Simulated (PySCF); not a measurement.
# o-tolunitrile (C8H7N): a tour of settings

Aim: see how o-tolunitrile (C8H7N) (`Cc1ccccc1C#N`) answers to the choice of functional, basis, grid and SCF options.

Computed with PySCF 2.14.0, with density-fitted response routines of our own, on a single molecule, in the gas phase or a continuum. Atoms are numbered from 0 throughout.

## 1. The starting structure

16 atoms, charge 0, multiplicity 1; geometry from: GFN2-xTB.

Bonds of the start (Å): C0–C1 1.50, C1–C2 1.39, C2–C3 1.39, C3–C4 1.39, C4–C5 1.38, C5–C6 1.39, C6–C7 1.41, C7–N8 1.15, C6–C1 1.40, C0–H9 1.09, C0–H10 1.09, C0–H11 1.09, C2–H12 1.08, C3–H13 1.08, C4–H14 1.08, C5–H15 1.08.

## 2. Shielding tensors: PBE0/pcSseg-1

What the job is given:

```
{"job": {"kind": "nmr", "xc": "PBE0", "basis": "pcSseg-1"}, "charge": 0, "multiplicity": 1}
C      1.976620     0.819043     0.135458
C      0.539229     0.415543     0.038855
C     -0.480782     1.353057    -0.016148
C     -1.807522     0.964319    -0.105536
C     -2.142510    -0.379833    -0.142386
C     -1.146618    -1.335356    -0.089327
C      0.188172    -0.941763    -0.000263
C      1.194975    -1.932620     0.053145
N      2.007893    -2.740515     0.095845
H      2.075402     1.901488     0.156301
H      2.427628     0.407259     1.038205
H      2.539545     0.430131    -0.713099
H     -0.232123     2.404106     0.012695
H     -2.583633     1.714200    -0.146793
H     -3.176375    -0.682121    -0.211610
H     -1.387500    -2.387994    -0.116753
```

Level: GIAO PBE0/pcSseg-1 NMR shielding, non-relativistic, gas phase.

Run with:

```console
$ OMP_NUM_THREADS=1 python probes_run.py task.json out
```

This one command runs all jobs of the session in turn.

Standard output:

```text
coarse grid: 14096 points
cycle   1  E = -363.2201014674  dE =  1.569e+00  |g| = 4.663e-01  |ddm| = 4.109e+00
cycle   2  E = -363.1065031779  dE =  1.136e-01  |g| = 8.748e-01  |ddm| = 1.384e+00
cycle   3  E = -363.2700188835  dE = -1.635e-01  |g| = 1.629e-01  |ddm| = 8.879e-01
cycle   4  E = -363.2762545633  dE = -6.236e-03  |g| = 3.523e-02  |ddm| = 1.786e-01
cycle   5  E = -363.2765345227  dE = -2.800e-04  |g| = 1.003e-02  |ddm| = 5.387e-02
cycle   6  E = -363.2765596914  dE = -2.517e-05  |g| = 2.067e-03  |ddm| = 1.244e-02
cycle   7  E = -363.2765605807  dE = -8.892e-07  |g| = 6.762e-04  |ddm| = 2.025e-03
final grid: 138264 points
cycle   8  E = -363.3281080386  dE = -3.750e-05  |g| = 6.792e-03  |ddm| = 5.815e-02
cycle   9  E = -363.3281085414  dE = -5.028e-07  |g| = 6.754e-03  |ddm| = 1.548e-02
cycle  10  E = -363.3281203051  dE = -1.176e-05  |g| = 6.109e-04  |ddm| = 7.605e-03
cycle  11  E = -363.3281203914  dE = -8.630e-08  |g| = 2.259e-04  |ddm| = 9.696e-04
cycle  12  E = -363.3281204038  dE = -1.240e-08  |g| = 8.563e-05  |ddm| = 3.054e-04
cycle  13  E = -363.3281204057  dE = -1.813e-09  |g| = 2.315e-05  |ddm| = 9.532e-05
cycle  14  E = -363.3281204058  dE = -1.249e-10  |g| = 7.343e-06  |ddm| = 2.540e-05
converged SCF energy = -363.3281204058

GIAO shielding tensors (ppm)
atom      isotropic    diamagn.    paramagn.     s11        s22        s33       span
  0 C      162.865     245.274     -82.408    146.323    156.771    185.502     39.178
  1 C       36.707     258.004    -221.297    -64.301     -4.021    178.443    242.744
  2 C       51.932     251.905    -199.973    -52.592     45.355    163.033    215.625
  3 C       48.936     253.630    -204.694    -61.406     31.106    177.108    238.514
  4 C       55.468     254.030    -198.562    -52.731     38.376    180.757    233.487
  5 C       46.256     247.710    -201.454    -63.643     30.191    172.221    235.864
  6 C       69.467     257.762    -188.295    -30.577     74.898    164.080    194.657
  7 C       63.339     259.616    -196.277    -58.100    -44.026    292.143    350.243
  8 N      -56.456     342.171    -398.627   -208.893   -179.713    219.238    428.130
  9 H       29.452      28.923       0.529     24.285     28.717     35.353     11.068
 10 H       28.774      28.406       0.368     23.974     28.118     34.231     10.257
 11 H       28.772      28.395       0.377     23.977     28.103     34.237     10.260
 12 H       24.118      32.299      -8.180     20.420     23.665     28.270      7.850
 13 H       23.987      30.067      -6.081     20.768     24.370     26.822      6.054
 14 H       24.166      29.613      -5.447     20.855     24.854     26.790      5.935
 15 H       23.755      30.318      -6.563     20.234     23.097     27.935      7.701
```

Run time: 26 s. Hardware: 1 thread of Arm Neoverse V1, shared host; peak memory 0.84 GiB.

The references, computed at this level on geometries of the same kind, shield at (ppm): ¹H TMS 31.72, ¹³C TMS 186.9, ¹⁵N NH3 267.7. Their shielding less the atom's gives the shift. The references are single molecules in the gas phase, so shifts against H2O, NH3, PH3, H3PO4 or CFCl3 are not on the usual liquid scales and can be off by tens of ppm. Atoms listed in one row are averaged.

| atoms | environment | σ (ppm) | δ (ppm) | δ scaled to CDCl3 |
| --- | --- | --- | --- | --- |
| C1 | substituted aromatic carbon | 36.7 | 150.2 | 144.7 |
| C5 | aromatic CH | 46.3 | 140.7 | 135.4 |
| C3 | aromatic CH | 48.9 | 138.0 | 132.8 |
| C2 | aromatic CH | 51.9 | 135.0 | 129.8 |
| C4 | aromatic CH | 55.5 | 131.5 | 126.4 |
| C7 | nitrile carbon | 63.3 | 123.6 | 118.7 |
| C6 | substituted aromatic carbon | 69.5 | 117.5 | 112.7 |
| C0 | methyl carbon on an aromatic ring | 162.9 | 24.1 | 21.6 |
| H15 | hydrogen on an aromatic CH | 23.76 | 7.96 | 7.61 |
| H13 | hydrogen on an aromatic CH | 23.99 | 7.73 | 7.39 |
| H12 | hydrogen on an aromatic CH | 24.12 | 7.60 | 7.27 |
| H14 | hydrogen on an aromatic CH | 24.17 | 7.55 | 7.22 |
| H9, H10, H11 | hydrogen on a methyl carbon on an aromatic ring | 29.00 | 2.72 | 2.67 |
| N8 | nitrile nitrogen | -56.5 | 324.2 | – |

The scaled column applies a straight-line fit of computed shieldings to shifts measured in CDCl3 (root-mean-square error 0.16 ppm for H, 1.9 ppm for C).

Charges from the same density, by scheme (e):

| atoms | Mulliken | IAO | Hirshfeld | ESP fit |
| --- | --- | --- | --- | --- |
| C0 | -0.09 | -0.43 | -0.11 | -0.61 |
| C1 | -0.26 | 0.04 | 0.03 | 0.38 |
| C2 | -0.05 | -0.16 | -0.05 | -0.30 |
| C3 | -0.04 | -0.13 | -0.03 | -0.08 |
| C4 | -0.07 | -0.15 | -0.05 | -0.19 |
| C5 | 0.03 | -0.12 | -0.03 | -0.08 |
| C6 | -0.18 | -0.06 | 0.00 | -0.26 |
| C7 | 0.10 | 0.14 | 0.08 | 0.45 |
| N8 | -0.24 | -0.24 | -0.22 | -0.48 |

Mayer bond orders: C0–C1 1.11, C1–C2 1.44, C2–C3 1.44, C3–C4 1.43, C4–C5 1.45, C5–C6 1.39, C6–C7 1.05, C7–N8 3.01, C6–C1 1.30.

Ring of atoms C1, C2, C3, C4, C5, C6: NICS(0) -8.7, NICS(1) -11.2, NICS(1)zz -27.3 ppm (means of both faces).

## 3. Ultraviolet spectrum: PBE0/def2-SVPD

Same as in step 2 but for these lines:

```diff
@@ -1,2 +1,2 @@
-{"job": {"kind": "nmr", "xc": "PBE0", "basis": "pcSseg-1"}, "charge": 0, "multiplicity": 1}
+{"job": {"kind": "uv", "xc": "PBE0", "basis": "def2-SVPD", "nstates": 6, "ntriplets": 2}, "charge": 0, "multiplicity": 1}
 C      1.976620     0.819043     0.135458
```

Level: TDDFT PBE0/def2-SVPD, vertical, gas phase, core orbitals frozen in the response.

Standard output:

```text
coarse grid: 14096 points
cycle   1  E = -363.0197374300  dE =  1.486e+00  |g| = 4.507e-01  |ddm| = 1.770e+01
cycle   2  E = -362.9072582294  dE =  1.125e-01  |g| = 8.567e-01  |ddm| = 4.428e+00
cycle   3  E = -363.0675078016  dE = -1.602e-01  |g| = 1.547e-01  |ddm| = 1.797e+00
cycle   4  E = -363.0732454327  dE = -5.738e-03  |g| = 3.580e-02  |ddm| = 7.223e-01
cycle   5  E = -363.0735446898  dE = -2.993e-04  |g| = 1.011e-02  |ddm| = 1.720e-01
cycle   6  E = -363.0735716573  dE = -2.697e-05  |g| = 1.961e-03  |ddm| = 4.059e-02
cycle   7  E = -363.0735725097  dE = -8.524e-07  |g| = 5.765e-04  |ddm| = 7.859e-03
final grid: 138264 points
cycle   8  E = -363.1243396432  dE = -4.128e-05  |g| = 6.533e-03  |ddm| = 4.905e-01
cycle   9  E = -363.1243395419  dE =  1.013e-07  |g| = 6.677e-03  |ddm| = 1.001e-01
cycle  10  E = -363.1243514826  dE = -1.194e-05  |g| = 6.203e-04  |ddm| = 3.536e-02
cycle  11  E = -363.1243515745  dE = -9.197e-08  |g| = 2.074e-04  |ddm| = 3.056e-03
cycle  12  E = -363.1243515838  dE = -9.245e-09  |g| = 9.240e-05  |ddm| = 8.954e-04
cycle  13  E = -363.1243515858  dE = -1.988e-09  |g| = 3.576e-05  |ddm| = 4.117e-04
cycle  14  E = -363.1243515860  dE = -2.643e-10  |g| = 1.355e-05  |ddm| = 1.051e-04
converged SCF energy = -363.1243515860

Static polarisability (au): isotropic 95.270, principal 56.278 101.208 128.324

Singlet excitations
state   eV       nm        f      main configurations
  1   5.0787    244.1   0.02861   H->L 0.40, H-1->L 0.34, H->L+1 0.17
  2   5.6090    221.0   0.16804   H->L 0.47, H-1->L 0.35, H->L+1 0.12
  3   6.4301    192.8   0.00001   H-2->L 0.96
  4   6.5590    189.0   0.45699   H->L+1 0.60, H-1->L 0.27
  5   6.7444    183.8   0.47190   H-1->L+1 0.74
  6   7.0520    175.8   0.00004   H->L+3 0.63, H-1->L+3 0.14, H->L+4 0.12

Triplet excitations (Tamm-Dancoff, eV): 3.7273 4.2934
```

It took 44 s on 1 thread of Arm Neoverse V1, shared host; peak memory 0.93 GiB.

The orbitals next to the gap, with their largest atomic shares:

| orbital | eV | atoms |
| --- | --- | --- |
| HOMO−3 | -10.15 | N8 27 %, C7 24 %, C3 13 % |
| HOMO−2 | -9.61 | N8 42 %, C7 31 %, C6 6 % |
| HOMO−1 | -7.87 | C2 24 %, C5 23 %, C3 11 % |
| HOMO | -7.63 | C4 17 %, C1 17 %, C6 16 % |
| LUMO | -1.55 | C3 18 %, C6 16 %, N8 13 % |
| LUMO+1 | -0.72 | C4 19 %, C1 18 %, C5 18 % |
| LUMO+2 | 0.59 | C0 12 %, C2 11 %, C3 10 % |

With each of the 6 states as a Gaussian band of 0.4 eV half-width at 1/e, the curve within the window shown has maxima at 222 nm (ε 7,100), 187 nm (ε 36,000) L/(mol cm). Beyond the last state computed it falls off for lack of states. The curve at chosen wavelengths:

| nm | ε (L/mol/cm) |
| --- | --- |
| 169 | 2266 |
| 173 | 7426 |
| 178 | 19654 |
| 182 | 30192 |
| 186 | 35523 |
| 191 | 31496 |
| 195 | 22935 |
| 199 | 14355 |
| 204 | 7553 |
| 208 | 5595 |
| 212 | 5641 |
| 217 | 6622 |
| 221 | 7067 |
| 225 | 6837 |
| 229 | 6036 |
| 234 | 4681 |
| 238 | 3636 |
| 242 | 2770 |
| 247 | 1958 |
| 251 | 1478 |
| 255 | 1102 |
| 260 | 740 |
| 264 | 519 |
| 268 | 351 |
| 273 | 205 |
| 277 | 127 |

Further results of this job:

| property | computed |
| --- | --- |
| dipole moment (D) | 4.35 |
| polarisability (Å³) | 14.12 |
| HOMO–LUMO gap (eV) | 6.07 |
| −ε(HOMO) (eV) | 7.63 |

## 4. J couplings: WP04/6-311G** in benzene

Same as in step 3 but for these lines:

```diff
@@ -1,2 +1,2 @@
-{"job": {"kind": "uv", "xc": "PBE0", "basis": "def2-SVPD", "nstates": 6, "ntriplets": 2}, "charge": 0, "multiplicity": 1}
+{"job": {"kind": "j", "xc": "WP04", "basis": "6-311G**", "solvent": "benzene", "scf": {"conv": 1e-07, "level_shift": 0.3}}, "charge": 0, "multiplicity": 1}
 C      1.976620     0.819043     0.135458
```

Level: WP04/6-311G** indirect spin-spin coupling, non-relativistic, IEF-PCM benzene.

Standard output:

```text
final grid: 138264 points
cycle   1  E = -372.6068385084  dE =  1.340e+00  |g| = 7.055e-01  |ddm| = 3.855e+00
cycle   2  E = -372.5775331354  dE =  2.931e-02  |g| = 8.859e-01  |ddm| = 1.288e+00
cycle   3  E = -372.7125613569  dE = -1.350e-01  |g| = 2.715e-01  |ddm| = 3.582e-01
cycle   4  E = -372.7279304507  dE = -1.537e-02  |g| = 6.991e-02  |ddm| = 2.497e-01
cycle   5  E = -372.7292273384  dE = -1.297e-03  |g| = 1.040e-02  |ddm| = 8.865e-02
cycle   6  E = -372.7292756363  dE = -4.830e-05  |g| = 4.622e-03  |ddm| = 1.627e-02
cycle   7  E = -372.7292826483  dE = -7.012e-06  |g| = 1.441e-03  |ddm| = 6.513e-03
cycle   8  E = -372.7292834745  dE = -8.262e-07  |g| = 4.584e-04  |ddm| = 3.484e-03
cycle   9  E = -372.7292836010  dE = -1.265e-07  |g| = 1.822e-04  |ddm| = 1.584e-03
cycle  10  E = -372.7292836263  dE = -2.527e-08  |g| = 9.944e-05  |ddm| = 6.989e-04
level shift removed, Fock matrix diagonalised once more
converged SCF energy = -372.7292836263

Indirect spin-spin couplings (Hz)
  i      j    bonds     total        FC       PSO       DSO        SD
  0 C    9 H    1    134.610   132.831     1.089     0.689         -
  0 C   10 H    1    133.385   131.572     1.099     0.714         -
  0 C   11 H    1    133.519   131.707     1.098     0.714         -
  0 C   12 H    3      4.437     4.518    -0.133     0.052         -
  0 C   14 H    5      0.546     0.611     0.258    -0.323         -
  0 C   15 H    4      0.517     0.566     0.277    -0.325         -
  1 C    9 H    2     -5.115    -4.834    -0.239    -0.042         -
  1 C   10 H    2     -7.261    -7.245    -0.018     0.002         -
  1 C   11 H    2     -7.253    -7.237    -0.017     0.001         -
  1 C   12 H    2      0.676     1.982    -1.095    -0.210         -
  1 C   13 H    3      7.303     7.443     0.312    -0.452         -
  1 C   14 H    4     -1.570    -1.496     0.321    -0.395         -
  1 C   15 H    3      5.755     5.968     0.230    -0.443         -
  2 C    9 H    3      5.365     5.577    -0.378     0.166         -
  2 C   10 H    3      3.954     4.077     0.159    -0.282         -
  2 C   11 H    3      3.927     4.050     0.158    -0.281         -
  2 C   12 H    1    165.204   163.935     0.321     0.949         -
  2 C   13 H    2      0.358     1.621    -0.939    -0.324         -
  2 C   14 H    3      7.095     7.300     0.296    -0.501         -
  2 C   15 H    4     -1.360    -1.268     0.335    -0.427         -
  3 C    9 H    4      0.203     0.233     0.184    -0.214         -
  3 C   10 H    4     -1.142    -1.055     0.189    -0.275         -
  3 C   11 H    4     -1.152    -1.065     0.188    -0.275         -
  3 C   12 H    2      0.163     1.439    -0.956    -0.320         -
  3 C   13 H    1    164.986   163.902     0.223     0.860         -
  3 C   14 H    2      0.241     1.516    -0.920    -0.354         -
  3 C   15 H    3      7.360     7.543     0.319    -0.502         -
  4 C   10 H    5      1.176     1.268     0.147    -0.240         -
  4 C   11 H    5      1.180     1.272     0.147    -0.240         -
  4 C   12 H    3      7.076     7.284     0.292    -0.499         -
  4 C   13 H    2      0.138     1.396    -0.913    -0.345         -
  4 C   14 H    1    167.578   166.329     0.376     0.873         -
  4 C   15 H    2     -0.135     1.118    -0.916    -0.337         -
  5 C    9 H    4      0.773     0.860     0.234    -0.322         -
  5 C   10 H    4     -1.607    -1.549     0.171    -0.230         -
  5 C   11 H    4     -1.613    -1.554     0.172    -0.230         -
  5 C   12 H    4     -1.339    -1.266     0.356    -0.428         -
  5 C   13 H    3      7.434     7.609     0.329    -0.503         -
  5 C   14 H    2      1.135     2.429    -0.963    -0.331         -
  5 C   15 H    1    168.010   166.933     0.147     0.931         -
  6 C    9 H    3      8.297     8.368     0.309    -0.381         -
  6 C   10 H    3      3.045     3.176    -0.203     0.072         -
  6 C   11 H    3      3.046     3.177    -0.202     0.072         -
  6 C   12 H    3      7.383     7.537     0.280    -0.434         -
  6 C   13 H    4     -1.694    -1.631     0.317    -0.381         -
  6 C   14 H    3      8.418     8.600     0.256    -0.438         -
  6 C   15 H    2     -0.544     0.563    -0.916    -0.192         -
  7 C   10 H    4     -1.116    -1.204    -0.229     0.318         -
  7 C   11 H    4     -1.119    -1.207    -0.228     0.317         -
  7 C   12 H    4      0.901     0.912     0.271    -0.282         -
  7 C   13 H    5      0.930     0.949     0.268    -0.288         -
  7 C   14 H    4      0.470     0.467     0.258    -0.255         -
  7 C   15 H    3      5.261     5.144    -0.113     0.230         -
  8 N   15 H    4      0.203     0.084     0.069     0.051         -
  9 H   10 H    2    -15.027   -14.814     2.337    -2.550         -
  9 H   11 H    2    -15.006   -14.793     2.339    -2.553         -
  9 H   14 H    6     -0.260    -0.053     0.944    -1.150         -
  9 H   15 H    5      0.201     0.436     1.151    -1.386         -
 10 H   11 H    2    -19.832   -19.700     2.176    -2.308         -
 10 H   12 H    4     -1.510    -1.332     0.832    -1.009         -
 10 H   13 H    5      0.505     0.710     0.970    -1.175         -
 10 H   14 H    6     -1.373    -1.169     0.919    -1.123         -
 10 H   15 H    5      0.342     0.514     0.839    -1.011         -
 11 H   12 H    4     -1.513    -1.335     0.829    -1.007         -
 11 H   13 H    5      0.506     0.711     0.969    -1.174         -
 11 H   14 H    6     -1.377    -1.173     0.919    -1.123         -
 11 H   15 H    5      0.344     0.516     0.839    -1.011         -
 12 H   13 H    3      6.991     7.192     0.130    -0.330         -
 12 H   14 H    4      0.398     0.744     1.509    -1.856         -
 12 H   15 H    5      0.564     0.903     1.519    -1.858         -
 13 H   14 H    3      6.885     7.105     0.227    -0.447         -
 13 H   15 H    4      0.563     0.908     1.522    -1.867         -
 14 H   15 H    3      7.084     7.288     0.185    -0.389         -
```

It took 32 s on 1 thread of Arm Neoverse V1, shared host; peak memory 1.1 GiB.

The basis is not made for couplings: without tight functions at the nuclei these values are rough.

Beyond four bonds or across contacts, the largest of 1 Hz or more: H11–H14 -1.4 Hz, H10–H14 -1.4 Hz, C4–H11 1.2 Hz, C4–H10 1.2 Hz.

A choice of the couplings up to four bonds, sorted by the number of bonds, with means over like pairs; isotopes 13C, 1H, 15N:

| pair | bonds | J (Hz) | Fermi contact (Hz) | dihedral (°) |
| --- | --- | --- | --- | --- |
| C5–H15 | 1 | 168.0 | 166.9 | – |
| C4–H14 | 1 | 167.6 | 166.3 | – |
| C2–H12 | 1 | 165.2 | 163.9 | – |
| C3–H13 | 1 | 165.0 | 163.9 | – |
| C0–H9 | 1 | 133.8 | 132.0 | – |
| H9–H10 | 2 | -16.6 | -16.4 | – |
| C1–H9 | 2 | -6.5 | -6.4 | – |
| C5–H14 | 2 | 1.1 | 2.4 | – |
| C6–H14 | 3 | 8.4 | 8.6 | 180 |
| C5–H13 | 3 | 7.4 | 7.6 | -180 |
| C6–H12 | 3 | 7.4 | 7.5 | 180 |
| C3–H15 | 3 | 7.4 | 7.5 | 180 |
| C1–H13 | 3 | 7.3 | 7.4 | 180 |
| C2–H14 | 3 | 7.1 | 7.3 | 180 |
| H14–H15 | 3 | 7.1 | 7.3 | 0 |
| C4–H12 | 3 | 7.1 | 7.3 | -180 |
| H12–H13 | 3 | 7.0 | 7.2 | 0 |
| C6–H13 | 4 | -1.7 | -1.6 | – |
| C1–H14 | 4 | -1.6 | -1.5 | – |
| C2–H15 | 4 | -1.4 | -1.3 | – |
| C5–H12 | 4 | -1.3 | -1.3 | – |
| H10–H12 | 4 | -1.0 | -0.9 | – |

The spin-dipole term was not solved, so all couplings lack that part.

The response was solved for the nuclei of H alone, so couplings that need other nuclei can be missing.

Quadrupole couplings from the field gradients of the same density:

| atom | isotope | eQq/h (MHz) | η |
| --- | --- | --- | --- |
| N8 | 14N | -4.336 | 0.13 |

Shifts (PBE0/pcSseg-1, scaled to CDCl3) and these couplings together give the proton spectrum at 300 MHz below.

¹H NMR δ 7.61 (d, J = 7.1 Hz, 1H), 7.39 (t, J = 6.9 Hz, 1H), 7.27 (dq, J = 7.0, 1.0 Hz, 1H), 7.22 (tq, J = 7.0, 1.0 Hz, 1H), 2.67 (t, J = 1.0 Hz, 3H).

## 5. Shielding tensors: PBE0/pcSseg-1

Same as in step 4 but for these lines:

```diff
@@ -1,2 +1,2 @@
-{"job": {"kind": "j", "xc": "WP04", "basis": "6-311G**", "solvent": "benzene", "scf": {"conv": 1e-07, "level_shift": 0.3}}, "charge": 0, "multiplicity": 1}
+{"job": {"kind": "nmr", "xc": "PBE0", "basis": "pcSseg-1", "pop": false, "scf": {"conv": 1e-07}}, "charge": 0, "multiplicity": 1}
 C      1.976620     0.819043     0.135458
```

Method: GIAO PBE0/pcSseg-1 NMR shielding, non-relativistic, gas phase.

Standard output:

```text
final grid: 138264 points
cycle   1  E = -363.2726770220  dE =  1.570e+00  |g| = 4.616e-01  |ddm| = 4.106e+00
cycle   2  E = -363.1595511022  dE =  1.131e-01  |g| = 8.698e-01  |ddm| = 1.381e+00
cycle   3  E = -363.3219222417  dE = -1.624e-01  |g| = 1.582e-01  |ddm| = 8.866e-01
cycle   4  E = -363.3278165604  dE = -5.894e-03  |g| = 3.501e-02  |ddm| = 1.759e-01
cycle   5  E = -363.3280953105  dE = -2.788e-04  |g| = 9.828e-03  |ddm| = 5.371e-02
cycle   6  E = -363.3281194480  dE = -2.414e-05  |g| = 2.028e-03  |ddm| = 1.218e-02
cycle   7  E = -363.3281203071  dE = -8.591e-07  |g| = 6.588e-04  |ddm| = 1.988e-03
cycle   8  E = -363.3281204025  dE = -9.546e-08  |g| = 1.080e-04  |ddm| = 5.867e-04
converged SCF energy = -363.3281204025

GIAO shielding tensors (ppm)
atom      isotropic    diamagn.    paramagn.     s11        s22        s33       span
  0 C      162.862     245.274     -82.412    146.325    156.768    185.492     39.168
  1 C       36.699     258.006    -221.307    -64.306     -4.018    178.420    242.726
  2 C       51.933     251.905    -199.972    -52.592     45.355    163.035    215.627
  3 C       48.947     253.629    -204.682    -61.399     31.110    177.130    238.528
  4 C       55.479     254.029    -198.549    -52.722     38.380    180.781    233.504
  5 C       46.263     247.709    -201.446    -63.636     30.195    172.231    235.867
  6 C       69.465     257.762    -188.297    -30.576     74.898    164.072    194.648
  7 C       63.336     259.617    -196.280    -58.103    -44.028    292.140    350.243
  8 N      -56.437     342.171    -398.608   -208.866   -179.680    219.237    428.103
  9 H       29.451      28.923       0.529     24.284     28.718     35.351     11.067
 10 H       28.775      28.406       0.369     23.976     28.118     34.230     10.254
 11 H       28.772      28.395       0.377     23.979     28.103     34.236     10.257
 12 H       24.118      32.299      -8.180     20.419     23.666     28.270      7.851
 13 H       23.987      30.067      -6.081     20.767     24.372     26.821      6.054
 14 H       24.166      29.613      -5.447     20.854     24.856     26.789      5.934
 15 H       23.756      30.318      -6.562     20.234     23.098     27.935      7.700
```

Wall time 23 s (1 thread of Arm Neoverse V1, shared host); peak memory 0.94 GiB.

In short: δ C1 150.2, C5 140.7, C3 138.0, C2 135.0, H15 7.96, H13 7.73 ppm.

(Part 1 of 2 ends here.)
